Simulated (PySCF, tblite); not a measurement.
# CH₁₀Ge₂NP: geometry, infrared bands and NMR shifts

Wanted: the infrared bands and NMR shifts of CH₁₀Ge₂NP (`[PH2][GeH2][CH2][NH][GeH3]`), by calculation.

Programs: tblite 0.8.0 and PySCF 2.14.0, with density-fitted response routines of our own. Each step states its level of theory. These are calculated values for one molecule in the gas phase, unless marked as measured. Atoms count from 0, in the outputs and in this text.

## (1) Starting geometry

15 atoms, charge 0, multiplicity 1; geometry from: force field or distance geometry start.

Bonds of the start (Å): P0–Ge1 2.30, Ge1–C2 1.93, C2–N3 1.41, N3–Ge4 1.85, P0–H5 1.48, P0–H6 1.47, Ge1–H7 1.56, Ge1–H8 1.54, C2–H9 1.11, C2–H10 1.14, N3–H11 1.04, Ge4–H12 1.57, Ge4–H13 1.57, Ge4–H14 1.56.

## (2) Relaxing the molecule with GFN2-xTB

The job: settings as JSON, then the geometry in Å.

```
{"job": {"kind": "relax", "xc": "GFN2-xTB", "basis": "xTB"}, "charge": 0, "multiplicity": 1}
P     -2.738200    -0.739600     0.700800
Ge    -1.005400     0.613800     0.023400
C      0.033200    -0.220900    -1.378100
N      1.198200    -0.855700    -0.891800
Ge     2.390200     0.244500     0.000300
H     -3.863000     0.075000     1.207700
H     -3.260600    -1.351800    -0.529200
H     -0.036700     0.881900     1.221500
H     -1.644600     1.897300    -0.529200
H      0.273800     0.573700    -2.111800
H     -0.588700    -1.030300    -1.878000
H      0.954100    -1.671000    -0.286700
H      2.875800    -0.543400     1.268200
H      3.652600     0.570700    -0.881300
H      1.754900     1.563700     0.536600
```

The run is started by

```bash
> OMP_NUM_THREADS=1 python probes_run.py task.json out
```

The driver reads the jobs from task.json and runs them one after another.

What it wrote:

```text
step      E/eV     max force
  0    -448.28500    1.956
  1    -448.55679    1.359
  2    -448.85110    1.593
  3    -449.00661    1.195
  4    -449.11454    0.773
  5    -449.16678    0.480
  6    -449.19306    0.465
  7    -449.20985    0.283
  8    -449.22062    0.243
  9    -449.23148    0.272
 10    -449.24034    0.303
 11    -449.24794    0.248
 12    -449.25496    0.252
 13    -449.26104    0.264
 14    -449.26625    0.226
 15    -449.27069    0.161
 16    -449.27447    0.181
 17    -449.27847    0.183
 18    -449.28299    0.181
 19    -449.28752    0.174
 20    -449.29201    0.202
 21    -449.29679    0.267
 22    -449.30193    0.267
 23    -449.30704    0.193
 24    -449.31112    0.143
 25    -449.31369    0.117
 26    -449.31582    0.161
 27    -449.31867    0.202
 28    -449.32248    0.228
 29    -449.32689    0.207
 30    -449.33103    0.165
 31    -449.33435    0.136
 32    -449.33686    0.156
 33    -449.33891    0.161
 34    -449.34037    0.118
 35    -449.34134    0.088
 36    -449.34232    0.128
 37    -449.34368    0.141
 38    -449.34542    0.145
 39    -449.34707    0.120
 40    -449.34822    0.081
 41    -449.34916    0.091
 42    -449.35030    0.135
 43    -449.35169    0.151
 44    -449.35309    0.118
 45    -449.35434    0.078
 46    -449.35555    0.113
 47    -449.35693    0.131
 48    -449.35860    0.121
 49    -449.36026    0.097
 50    -449.36161    0.093
 51    -449.36275    0.092
 52    -449.36400    0.113
 53    -449.36547    0.116
 54    -449.36695    0.099
 55    -449.36815    0.079
 56    -449.36887    0.103
 57    -449.36970    0.099
 58    -449.37051    0.089
 59    -449.37247    0.101
 60    -449.37359    0.099
 61    -449.37453    0.064
 62    -449.37498    0.053
 63    -449.37542    0.058
 64    -449.37603    0.094
 65    -449.37689    0.102
 66    -449.37764    0.062
 67    -449.37807    0.039
 68    -449.37835    0.035
 69    -449.37867    0.054
 70    -449.37913    0.061
 71    -449.37965    0.062
 72    -449.38005    0.042
 73    -449.38030    0.033
 74    -449.38054    0.039
 75    -449.38090    0.057
 76    -449.38153    0.087
 77    -449.38244    0.101
 78    -449.38341    0.073
 79    -449.38415    0.055
 80    -449.38464    0.053
 81    -449.38518    0.066
 82    -449.38615    0.096
 83    -449.38792    0.097
 84    -449.39107    0.099
 85    -449.39331    0.129
 86    -449.39369    0.105
 87    -449.39492    0.060
 88    -449.39536    0.056
 89    -449.39629    0.059
 90    -449.39691    0.069
 91    -449.39774    0.062
 92    -449.39821    0.029
 93    -449.39840    0.020
 94    -449.39847    0.019
 95    -449.39853    0.024
 96    -449.39862    0.027
 97    -449.39876    0.030
 98    -449.39892    0.027
 99    -449.39905    0.019
100    -449.39913    0.018
101    -449.39920    0.020
102    -449.39928    0.025
103    -449.39940    0.029
104    -449.39958    0.043
105    -449.39983    0.053
106    -449.40007    0.046
107    -449.40021    0.031
108    -449.40027    0.014
109    -449.40031    0.015
110    -449.40035    0.014
111    -449.40041    0.013
112    -449.40047    0.016
113    -449.40053    0.018
114    -449.40059    0.018
115    -449.40064    0.022
116    -449.40072    0.024
117    -449.40083    0.032
118    -449.40102    0.039
119    -449.40125    0.035
120    -449.40146    0.028
121    -449.40162    0.034
122    -449.40180    0.036
123    -449.40210    0.050
124    -449.40265    0.079
125    -449.40352    0.103
126    -449.40449    0.102
127    -449.40533    0.072
128    -449.40603    0.056
129    -449.40668    0.054
130    -449.40677    0.124
131    -449.40810    0.125
132    -449.40895    0.121
133    -449.41160    0.102
134    -449.41254    0.120
135    -449.41382    0.075
136    -449.41521    0.100
137    -449.41636    0.071
138    -449.41704    0.080
139    -449.41809    0.066
140    -449.41869    0.059
141    -449.41926    0.059
142    -449.41965    0.053
143    -449.42022    0.067
144    -449.42066    0.068
145    -449.42094    0.052
146    -449.42106    0.023
147    -449.42112    0.017
148    -449.42116    0.015
149    -449.42119    0.009
```

Along the way: (not every step is listed)

```csv
step,energy from step 0 (eV),largest force (eV/Å)
0,0.0000,1.9561
1,-0.2718,1.3593
2,-0.5661,1.5930
3,-0.7216,1.1947
4,-0.8295,0.7729
5,-0.8818,0.4800
6,-0.9081,0.4651
7,-0.9248,0.2825
8,-0.9356,0.2432
21,-1.0118,0.2672
34,-1.0554,0.1176
47,-1.0719,0.1305
60,-1.0886,0.0993
73,-1.0953,0.0329
86,-1.1087,0.1050
99,-1.1140,0.0188
112,-1.1155,0.0157
125,-1.1185,0.1028
138,-1.1320,0.0801
144,-1.1357,0.0685
145,-1.1359,0.0520
146,-1.1361,0.0235
147,-1.1361,0.0171
148,-1.1362,0.0149
149,-1.1362,0.0087
```

Close pairs (by a distance rule), those that changed most:

```csv
bond,before (Å),after (Å),change (Å)
P0–H5,1.478,1.387,-0.091
P0–H6,1.470,1.390,-0.080
Ge4–H13,1.574,1.494,-0.080
Ge4–H12,1.570,1.492,-0.078
Ge1–C2,1.934,2.008,+0.075
Ge4–H14,1.559,1.508,-0.051
Ge1–H7,1.564,1.517,-0.047
N3–Ge4,1.851,1.809,-0.042
```

The next job starts from the end point, and lists it.

## (3) Vibrational analysis with GFN2-xTB

The job: settings as JSON, then the geometry in Å.

```
{"job": {"kind": "ir", "xc": "GFN2-xTB", "basis": "xTB"}, "charge": 0, "multiplicity": 1}
P     -2.208888    -0.791969     1.086861
Ge    -1.356455     0.811696    -0.330203
C      0.107185    -0.017592    -1.427427
N      1.052638    -0.813387    -0.677534
Ge     2.425341    -0.045116     0.215367
H     -3.370874    -0.078345     1.340022
H     -2.798132    -1.494591     0.042633
H     -0.809798     1.948167     0.512626
H     -2.375684     1.488622    -1.234924
H      0.660222     0.770440    -1.942195
H     -0.358984    -0.642197    -2.200179
H      0.581262    -1.560689    -0.181669
H      3.253159    -1.186862     0.701371
H      3.143393     0.775157    -0.806817
H      2.051199     0.844655     1.374501
```

What it wrote:

```text
mode    cm-1     km/mol
  1      22.0      0.20
  2      58.4      0.19
  3      79.9      5.35
  4      88.0      7.46
  5     133.8      0.19
  6     226.7      0.26
  7     242.3      9.21
  8     348.8     27.20
  9     363.7      8.42
 10     492.3     35.34
 11     508.4     37.33
 12     542.2     91.89
 13     551.8    203.82
 14     565.6    123.54
 15     613.7    339.84
 16     659.0    127.75
 17     690.0     45.14
 18     730.3     43.20
 19     768.9    215.15
 20     804.3     78.33
 21     815.5    144.63
 22     844.4    298.61
 23     852.1     96.36
 24    1090.0     73.42
 25    1124.4     59.49
 26    1124.6     10.63
 27    1237.6     14.06
 28    1334.1     47.79
 29    1454.3      1.22
 30    1809.6    352.17
 31    1900.4    229.82
 32    1917.6    536.90
 33    2026.3    370.33
 34    2087.3    424.96
 35    2257.3    100.94
 36    2327.4    130.90
 37    2870.6     64.11
 38    2947.6     33.57
 39    3364.7      6.60
```

The strongest bands and the atoms that carry them (share of the mass-weighted mode):

```csv
cm⁻¹,km/mol,atoms
614,339.8,"H8 38 %, C2 18 %"
769,215.2,"H13 41 %, H12 37 %, H14 12 %"
844,298.6,"H7 46 %, H8 39 %"
1810,352.2,"H8 75 %, H7 23 %"
1900,229.8,"H7 55 %, H14 24 %, H8 19 %"
1918,536.9,"H14 67 %, H7 20 %"
2026,370.3,"H13 62 %, H12 30 %"
2087,425.0,"H12 65 %, H13 33 %"
```

## (4) NMR shieldings: PBE0/pcSseg-1

Same as in step 3 but for these lines:

```diff
@@ -1,2 +1,2 @@
-{"job": {"kind": "ir", "xc": "GFN2-xTB", "basis": "xTB"}, "charge": 0, "multiplicity": 1}
+{"job": {"kind": "nmr", "xc": "PBE0", "basis": "pcSseg-1"}, "charge": 0, "multiplicity": 1}
 P     -2.208888    -0.791969     1.086861
```

With the program's defaults for keys left out, this is: GIAO PBE0/pcSseg-1 NMR shielding, non-relativistic, gas phase.

What it wrote:

```text
coarse grid: 56264 points
cycle   1  E = -4592.8767003273  dE = -1.105e+00  |g| = 1.215e+00  |ddm| = 3.599e+00
cycle   2  E = -4592.8003513121  dE =  7.635e-02  |g| = 1.287e+00  |ddm| = 1.264e+00
cycle   3  E = -4592.9669900768  dE = -1.666e-01  |g| = 2.101e-01  |ddm| = 9.430e-01
cycle   4  E = -4592.9754992986  dE = -8.509e-03  |g| = 7.961e-02  |ddm| = 2.414e-01
cycle   5  E = -4592.9766547267  dE = -1.155e-03  |g| = 7.699e-03  |ddm| = 7.123e-02
cycle   6  E = -4592.9766672957  dE = -1.257e-05  |g| = 2.777e-03  |ddm| = 1.225e-02
cycle   7  E = -4592.9766691311  dE = -1.835e-06  |g| = 7.279e-04  |ddm| = 3.329e-03
final grid: 113928 points
cycle   8  E = -4592.9766820862  dE = -3.674e-08  |g| = 8.377e-04  |ddm| = 1.780e-03
cycle   9  E = -4592.9766820420  dE =  4.416e-08  |g| = 1.043e-03  |ddm| = 1.069e-03
cycle  10  E = -4592.9766821638  dE = -1.218e-07  |g| = 7.746e-05  |ddm| = 5.693e-04
cycle  11  E = -4592.9766821650  dE = -1.166e-09  |g| = 1.730e-05  |ddm| = 7.843e-05
cycle  12  E = -4592.9766821651  dE = -6.366e-11  |g| = 2.629e-06  |ddm| = 1.731e-05
converged SCF energy = -4592.9766821651

GIAO shielding tensors (ppm)
atom      isotropic    diamagn.    paramagn.     s11        s22        s33       span
  0 P      642.588     967.065    -324.477    563.474    618.119    746.171    182.697
  1 Ge    1507.301    2758.715   -1251.413   1375.383   1509.637   1636.884    261.502
  2 C      146.685     245.846     -99.161    116.297    141.313    182.446     66.149
  3 N      256.261     326.240     -69.978    217.752    252.450    298.582     80.830
  4 Ge    1469.764    2756.469   -1286.706   1343.438   1403.744   1662.110    318.672
  5 H       30.576      28.898       1.678     24.639     26.971     40.119     15.480
  6 H       30.794      29.412       1.382     24.837     27.673     39.873     15.035
  7 H       27.395      30.778      -3.383     20.867     23.282     38.037     17.170
  8 H       27.230      30.240      -3.011     19.838     22.178     39.673     19.835
  9 H       28.633      30.946      -2.314     23.078     29.224     33.597     10.519
 10 H       28.300      29.815      -1.515     21.669     27.945     35.287     13.618
 11 H       32.186      34.963      -2.777     22.252     32.390     41.917     19.664
 12 H       27.514      28.806      -1.292     20.583     22.492     39.468     18.885
 13 H       27.615      29.296      -1.681     21.061     22.999     38.786     17.726
 14 H       26.898      29.499      -2.601     19.155     23.973     37.566     18.412
```

It took 66 s on 1 thread of Intel Xeon at 2.70GHz, shared host; peak memory 0.82 GiB.

The references, computed at this level on geometries of the same kind, shield at (ppm): 1H TMS 31.72, 13C TMS 186.9, 15N NH3 267.7, 31P H3PO4 318.4, 73Ge GeMe4 1331. Their shielding less the atom's gives the shift. The references are single molecules in the gas phase, so shifts against H2O, NH3, PH3, H3PO4 or CFCl3 are not on the usual liquid scales and can be off by tens of ppm. Atoms listed in one row are averaged.

```csv
atoms,environment,σ (ppm),δ (ppm)
C2,sp3 CH2 bonded to Ge and N,146.7,40.2
"H7, H8","hydrogen on a germanium bonded to C, P",27.31,4.40
"H12, H13, H14",hydrogen on a germanium bonded to N,27.34,4.37
"H9, H10",hydrogen on an sp3 CH2 bonded to Ge and N,28.47,3.25
"H5, H6",hydrogen on a phosphorus bonded to Ge,30.69,1.03
H11,"hydrogen on a nitrogen bonded to C, Ge",32.19,-0.47
P0,"phosphorus bonded to Ge, 2 H",642.6,-324.2
Ge4,"germanium bonded to N, 3 H",1470,-139
Ge1,"germanium bonded to C, P, 2 H",1507,-176
N3,"nitrogen bonded to C, Ge, H",256.3,11.5
```

The run also stored atomic charges by several schemes (e):

```csv
atoms,Mulliken,IAO,Hirshfeld,ESP fit
P0,-0.11,-0.10,-0.02,-0.34
Ge1,0.09,0.42,0.26,0.30
C2,-0.23,-0.36,-0.10,-0.02
N3,-0.71,-0.63,-0.25,-0.71
Ge4,0.43,0.62,0.34,0.28
```

Mayer bond orders: P0–Ge1 1.03, Ge1–C2 0.94, C2–N3 0.95, N3–Ge4 0.90.

## (5) Results

```
                                                              quantity                              value
                             strongest single infrared mode (GFN2-xTB)              1918 cm⁻¹, 537 km/mol
                                          zero-point energy (GFN2-xTB)                      59.9 kcal/mol
                                13C shifts against TMS (PBE0/pcSseg-1)                           40.2 ppm
1H shifts against TMS (PBE0/pcSseg-1, means over atoms taken as alike)  4.40, 4.37, 3.25, 1.03, -0.47 ppm
                              31P shifts against H3PO4 (PBE0/pcSseg-1)                         -324.2 ppm
                             73Ge shifts against GeMe4 (PBE0/pcSseg-1)                     -139, -176 ppm
                                15N shifts against NH3 (PBE0/pcSseg-1)                           11.5 ppm
```

In words: The optimisation took 149 steps and gained 1.136 eV; among the close pairs (by a distance rule), P0–H5 changed most, from 1.478 to 1.387 Å. No mode is imaginary among the 39: a minimum at this level. The strongest single mode, at 1918 cm⁻¹, moves mainly H14. GFN2-xTB is a fitted tight-binding method: band positions and strengths are rough. Its intensities can rank the bands wrongly. At PBE0/pcSseg-1: The widest tensor belongs to Ge4: span 319 ppm, with a paramagnetic part of -1287 ppm. Spin-orbit coupling is left out, which matters for shieldings and couplings at and beside the heavy atoms.
